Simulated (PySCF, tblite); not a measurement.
**C₃H₈BFSi: geometry, infrared bands and NMR shifts**

Aim: predict the infrared bands and NMR shifts of C₃H₈BFSi (`FB/C=C/C[SiH3]`).

The runs use tblite 0.8.0 and PySCF 2.14.0, with density-fitted response routines of our own; the level of theory stands in each step. All values are computed, except where a source is named. Atoms are numbered from 0 throughout.

### 1 The molecule as given

14 atoms, charge 0, multiplicity 1; geometry from: force field or distance geometry start.

Bonds of the start (Å): F0–B1 1.46, B1–C2 1.55, C2–C3 1.36, C3–C4 1.50, C4–Si5 1.87, B1–H6 1.18, C2–H7 1.09, C3–H8 1.08, C4–H9 1.11, C4–H10 1.11, Si5–H11 1.47, Si5–H12 1.46, Si5–H13 1.46.

### 2 Relaxing the molecule with GFN2-xTB

The job: settings as JSON, then the geometry in Å.

```
{"job": {"kind": "relax", "xc": "GFN2-xTB", "basis": "xTB"}, "charge": 0, "multiplicity": 1}
F      3.467600    -0.421300     1.604700
B      2.656300    -0.442700     0.392100
C      1.107000    -0.468100     0.505400
C      0.327100    -0.482100    -0.603800
C     -1.171300    -0.526600    -0.494100
Si    -1.851200     1.135000     0.040400
H      3.196500    -0.452400    -0.656100
H      0.651300    -0.450000     1.493400
H      0.787700    -0.523700    -1.581400
H     -1.598600    -0.759900    -1.495800
H     -1.496100    -1.315300     0.209200
H     -1.333000     1.461800     1.381400
H     -1.433600     2.172700    -0.903500
H     -3.310200     1.072200     0.086000
```

The run is started by

```sh
$ OMP_NUM_THREADS=1 python probes_run.py task.json out
```

The driver reads the jobs from task.json and runs them one after another.

The log of the run:

```text
step      E/eV     max force
  0    -495.19206    3.215
  1    -495.43027    1.935
  2    -495.48557    1.964
  3    -495.51990    0.409
  4    -495.53057    0.263
  5    -495.53782    0.242
  6    -495.54020    0.209
  7    -495.54394    0.097
  8    -495.54514    0.091
  9    -495.54602    0.078
 10    -495.54662    0.095
 11    -495.54733    0.095
 12    -495.54808    0.081
 13    -495.54901    0.100
 14    -495.55005    0.086
 15    -495.55113    0.093
 16    -495.55208    0.079
 17    -495.55292    0.090
 18    -495.55375    0.088
 19    -495.55469    0.094
 20    -495.55584    0.110
 21    -495.55727    0.120
 22    -495.55894    0.100
 23    -495.56062    0.087
 24    -495.56202    0.084
 25    -495.56302    0.070
 26    -495.56378    0.055
 27    -495.56448    0.066
 28    -495.56523    0.076
 29    -495.56602    0.076
 30    -495.56668    0.061
 31    -495.56715    0.054
 32    -495.56754    0.054
 33    -495.56804    0.068
 34    -495.56880    0.092
 35    -495.56975    0.091
 36    -495.57056    0.085
 37    -495.57123    0.088
 38    -495.57186    0.075
 39    -495.57302    0.083
 40    -495.57384    0.069
 41    -495.57450    0.061
 42    -495.57499    0.059
 43    -495.57564    0.064
 44    -495.57656    0.077
 45    -495.57758    0.062
 46    -495.57823    0.054
 47    -495.57865    0.048
 48    -495.57909    0.084
 49    -495.57967    0.065
 50    -495.58030    0.052
 51    -495.58086    0.038
 52    -495.58102    0.034
 53    -495.58131    0.035
 54    -495.58156    0.040
 55    -495.58186    0.036
 56    -495.58211    0.044
 57    -495.58237    0.041
 58    -495.58263    0.046
 59    -495.58284    0.032
 60    -495.58297    0.028
 61    -495.58308    0.032
 62    -495.58320    0.029
 63    -495.58334    0.030
 64    -495.58348    0.034
 65    -495.58359    0.030
 66    -495.58368    0.019
 67    -495.58373    0.019
 68    -495.58379    0.025
 69    -495.58388    0.029
 70    -495.58403    0.040
 71    -495.58420    0.036
 72    -495.58434    0.023
 73    -495.58440    0.020
 74    -495.58445    0.016
 75    -495.58449    0.015
 76    -495.58453    0.012
 77    -495.58456    0.012
 78    -495.58458    0.012
 79    -495.58460    0.010
 80    -495.58461    0.012
 81    -495.58463    0.011
 82    -495.58465    0.014
 83    -495.58469    0.016
 84    -495.58473    0.013
 85    -495.58477    0.012
 86    -495.58480    0.013
 87    -495.58483    0.016
 88    -495.58488    0.023
 89    -495.58493    0.020
 90    -495.58497    0.012
 91    -495.58499    0.010
 92    -495.58500    0.012
 93    -495.58502    0.012
 94    -495.58505    0.014
 95    -495.58508    0.013
 96    -495.58509    0.009
```

Relaxation path: (not every step is listed)

```csv
step,energy from step 0 (eV),largest force (eV/Å)
0,0.0000,3.2148
1,-0.2382,1.9347
2,-0.2935,1.9639
3,-0.3278,0.4094
4,-0.3385,0.2626
5,-0.3458,0.2424
6,-0.3481,0.2088
7,-0.3519,0.0966
8,-0.3531,0.0910
16,-0.3600,0.0786
24,-0.3700,0.0841
32,-0.3755,0.0542
40,-0.3818,0.0690
48,-0.3870,0.0838
56,-0.3900,0.0439
64,-0.3914,0.0338
72,-0.3923,0.0228
80,-0.3925,0.0119
88,-0.3928,0.0230
91,-0.3929,0.0100
92,-0.3929,0.0117
93,-0.3930,0.0117
94,-0.3930,0.0139
95,-0.3930,0.0127
96,-0.3930,0.0086
```

Close pairs (by a distance rule), those that changed most:

```csv
bond,before (Å),after (Å),change (Å)
F0–B1,1.459,1.326,-0.133
C4–Si5,1.873,1.919,+0.046
C3–C4,1.503,1.475,-0.028
C4–H9,1.114,1.090,-0.024
B1–C2,1.554,1.534,-0.020
C4–H10,1.106,1.090,-0.015
C2–C3,1.356,1.341,-0.015
Si5–H11,1.474,1.461,-0.013
```

The end geometry stands in the next job.

### 3 Vibrational analysis with GFN2-xTB

The job: settings as JSON, then the geometry in Å.

```
{"job": {"kind": "ir", "xc": "GFN2-xTB", "basis": "xTB"}, "charge": 0, "multiplicity": 1}
F      3.476407    -0.775065     1.429734
B      2.705242    -0.491431     0.389333
C      1.185171    -0.651574     0.517462
C      0.318166    -0.398669    -0.474184
C     -1.148624    -0.516025    -0.378111
Si    -1.923127     1.213508    -0.077298
H      3.258117    -0.129736    -0.583278
H      0.770488    -1.000649     1.458035
H      0.698159    -0.040801    -1.423546
H     -1.559216    -0.921680    -1.302811
H     -1.429088    -1.176648     0.442355
H     -1.436014     1.730359     1.199816
H     -1.537868     2.104548    -1.171657
H     -3.378490     1.053392    -0.048016
```

The log of the run:

```text
mode    cm-1     km/mol
  1      48.6      0.24
  2     104.0      0.15
  3     126.8      0.04
  4     131.9      0.47
  5     182.9      1.07
  6     290.9      2.89
  7     408.5      6.28
  8     435.2      4.03
  9     511.6     35.89
 10     547.3     35.07
 11     672.8     69.00
 12     734.6     38.09
 13     768.8    121.41
 14     776.6    179.21
 15     783.0    385.41
 16     805.7    138.91
 17     807.6    123.00
 18     999.4     34.13
 19    1026.4     11.44
 20    1042.6     60.63
 21    1083.2     23.38
 22    1120.8    237.88
 23    1169.9    106.26
 24    1225.2    149.94
 25    1298.4     38.11
 26    1318.4    255.38
 27    1458.1     15.87
 28    1639.0    325.04
 29    2262.7    323.56
 30    2276.5    274.56
 31    2290.8    253.53
 32    2595.1    160.35
 33    2981.9     32.45
 34    2989.6     21.44
 35    3027.7     20.44
 36    3045.4     87.26
```

Hardware: 1 thread of Arm Neoverse V1, shared host.

The strongest bands and the atoms that carry them (share of the mass-weighted mode):

```csv
cm⁻¹,km/mol,atoms
777,179.2,"H11 50 %, H12 39 %"
783,385.4,"H12 41 %, H13 35 %, H11 15 %"
1121,237.9,"C3 21 %, H7 19 %, H10 19 %, C4 18 %"
1318,255.4,"H7 35 %, B1 29 %, C2 12 %"
1639,325.0,"C3 50 %, C2 43 %"
2263,323.6,H13 96 %
2276,274.6,H12 96 %
2291,253.5,H11 97 %
```

### 4 Shielding tensors: PBE0/pcSseg-1

Same as in step 3 but for these lines:

```diff
@@ -1,2 +1,2 @@
-{"job": {"kind": "ir", "xc": "GFN2-xTB", "basis": "xTB"}, "charge": 0, "multiplicity": 1}
+{"job": {"kind": "nmr", "xc": "PBE0", "basis": "pcSseg-1"}, "charge": 0, "multiplicity": 1}
 F      3.476407    -0.775065     1.429734
```

Level: GIAO PBE0/pcSseg-1 NMR shielding, non-relativistic, gas phase.

The log of the run:

```text
coarse grid: 12016 points
cycle   1  E = -532.8177189285  dE =  4.050e-01  |g| = 5.221e-01  |ddm| = 3.205e+00
cycle   2  E = -532.7846814459  dE =  3.304e-02  |g| = 7.113e-01  |ddm| = 9.737e-01
cycle   3  E = -532.8724088522  dE = -8.773e-02  |g| = 7.580e-02  |ddm| = 5.820e-01
cycle   4  E = -532.8734325216  dE = -1.024e-03  |g| = 3.093e-02  |ddm| = 8.247e-02
cycle   5  E = -532.8736629111  dE = -2.304e-04  |g| = 8.167e-03  |ddm| = 3.346e-02
cycle   6  E = -532.8736783968  dE = -1.549e-05  |g| = 3.617e-03  |ddm| = 9.329e-03
cycle   7  E = -532.8736815043  dE = -3.107e-06  |g| = 4.328e-04  |ddm| = 3.076e-03
final grid: 111344 points
cycle   8  E = -532.9117754345  dE = -3.787e-05  |g| = 6.269e-03  |ddm| = 2.272e-02
cycle   9  E = -532.9117725286  dE =  2.906e-06  |g| = 7.045e-03  |ddm| = 1.188e-02
cycle  10  E = -532.9117856108  dE = -1.308e-05  |g| = 7.502e-04  |ddm| = 6.448e-03
cycle  11  E = -532.9117857368  dE = -1.260e-07  |g| = 3.347e-04  |ddm| = 9.732e-04
cycle  12  E = -532.9117857649  dE = -2.816e-08  |g| = 6.157e-05  |ddm| = 2.928e-04
cycle  13  E = -532.9117857658  dE = -8.913e-10  |g| = 1.050e-05  |ddm| = 6.172e-05
converged SCF energy = -532.9117857658

GIAO shielding tensors (ppm)
atom      isotropic    diamagn.    paramagn.     s11        s22        s33       span
  0 F      202.697     464.140    -261.443     15.195    110.922    481.974    466.779
  1 B       54.131     191.712    -137.581     13.728     62.711     85.955     72.226
  2 C       49.339     257.412    -208.073    -52.844     46.073    154.788    207.632
  3 C       11.133     258.424    -247.291   -124.651     -0.081    158.131    282.782
  4 C      161.671     253.263     -91.593    143.789    154.547    186.676     42.886
  5 Si     416.901     879.457    -462.556    376.576    414.276    459.852     83.277
  6 H       26.556      29.294      -2.737     25.048     26.038     28.583      3.535
  7 H       25.511      33.486      -7.975     21.079     25.283     30.172      9.093
  8 H       24.364      33.844      -9.480     20.877     24.376     27.841      6.965
  9 H       29.662      30.482      -0.820     26.098     27.645     35.244      9.146
 10 H       29.480      31.818      -2.338     25.949     28.350     34.141      8.192
 11 H       28.037      29.235      -1.197     24.720     26.742     32.649      7.929
 12 H       27.811      29.086      -1.275     24.690     26.209     32.532      7.843
 13 H       27.588      28.407      -0.819     24.532     25.136     33.096      8.564
```

It took 21 s on 1 thread of Arm Neoverse V1, shared host; peak memory 0.69 GiB.

The references, computed at this level on geometries of the same kind, shield at (ppm): 1H TMS 31.72, 13C TMS 186.9, 29Si TMS 349.2, 19F CFCl3 170.9, 11B BF3·OEt2 100.1. Their shielding less the atom's gives the shift. The references are single molecules in the gas phase, so shifts against H2O, NH3, PH3, H3PO4 or CFCl3 are not on the usual liquid scales and can be off by tens of ppm. Atoms listed in one row are averaged.

```csv
atoms,environment,σ (ppm),δ (ppm),δ scaled to CDCl3
C3,alkene CH,11.1,175.8,169.7
C2,alkene CH,49.3,137.6,132.4
C4,allylic sp3 CH2 bonded to Si,161.7,25.3,22.7
H8,hydrogen on an alkene CH,24.36,7.35,7.04
H7,hydrogen on an alkene CH,25.51,6.21,5.96
H6,"hydrogen on a boron bonded to C, F",26.56,5.16,–
"H11, H12, H13",hydrogen on a silicon bonded to C,27.81,3.91,–
"H9, H10",hydrogen on an allylic sp3 CH2 bonded to Si,29.57,2.15,2.13
F0,fluorine bonded to B,202.7,-31.8,–
B1,"boron bonded to C, F, H",54.1,45.9,–
Si5,"silicon bonded to C, 3 H",416.9,-67.7,–
```

The scaled column applies a straight-line fit of computed shieldings to shifts measured in CDCl3, and one for carbons that bear F (root-mean-square error 0.16 ppm for H, 1.9 ppm for C).

Charges from the same density, by scheme (e):

```csv
atoms,Mulliken,IAO,Hirshfeld,ESP fit
F0,-0.29,-0.31,-0.14,-0.29
B1,0.53,0.38,0.20,0.57
C2,-0.32,-0.34,-0.15,-0.49
C3,-0.18,-0.05,0.00,-0.03
C4,-0.46,-0.53,-0.15,-0.27
Si5,0.51,0.62,0.33,0.40
```

Mayer bond orders: F0–B1 1.12, B1–C2 1.04, C2–C3 1.78, C3–C4 1.06, C4–Si5 0.87.

### 5 Results

```
                                                              quantity                             value
                             strongest single infrared mode (GFN2-xTB)              783 cm⁻¹, 385 km/mol
                                          zero-point energy (GFN2-xTB)                     61.5 kcal/mol
                                13C shifts against TMS (PBE0/pcSseg-1)            175.8, 137.6, 25.3 ppm
1H shifts against TMS (PBE0/pcSseg-1, means over atoms taken as alike)  7.35, 6.21, 5.16, 3.91, 2.15 ppm
                              19F shifts against CFCl3 (PBE0/pcSseg-1)                         -31.8 ppm
                           11B shifts against BF3·OEt2 (PBE0/pcSseg-1)                          45.9 ppm
                               29Si shifts against TMS (PBE0/pcSseg-1)                         -67.7 ppm
```

**Reading.** Over 96 steps the energy fell by 0.393 eV; of the close pairs, F0–B1 changed most, 1.459 to 1.326 Å. All 36 modes are real, so the xTB geometry is a minimum. The strongest single mode, at 783 cm⁻¹, moves mainly H12 and H13. GFN2-xTB is a fitted tight-binding method: band positions and strengths are rough. Its intensities can rank the bands wrongly. At PBE0/pcSseg-1: The largest span, 467 ppm, is at F0, where the paramagnetic term is -261 ppm.
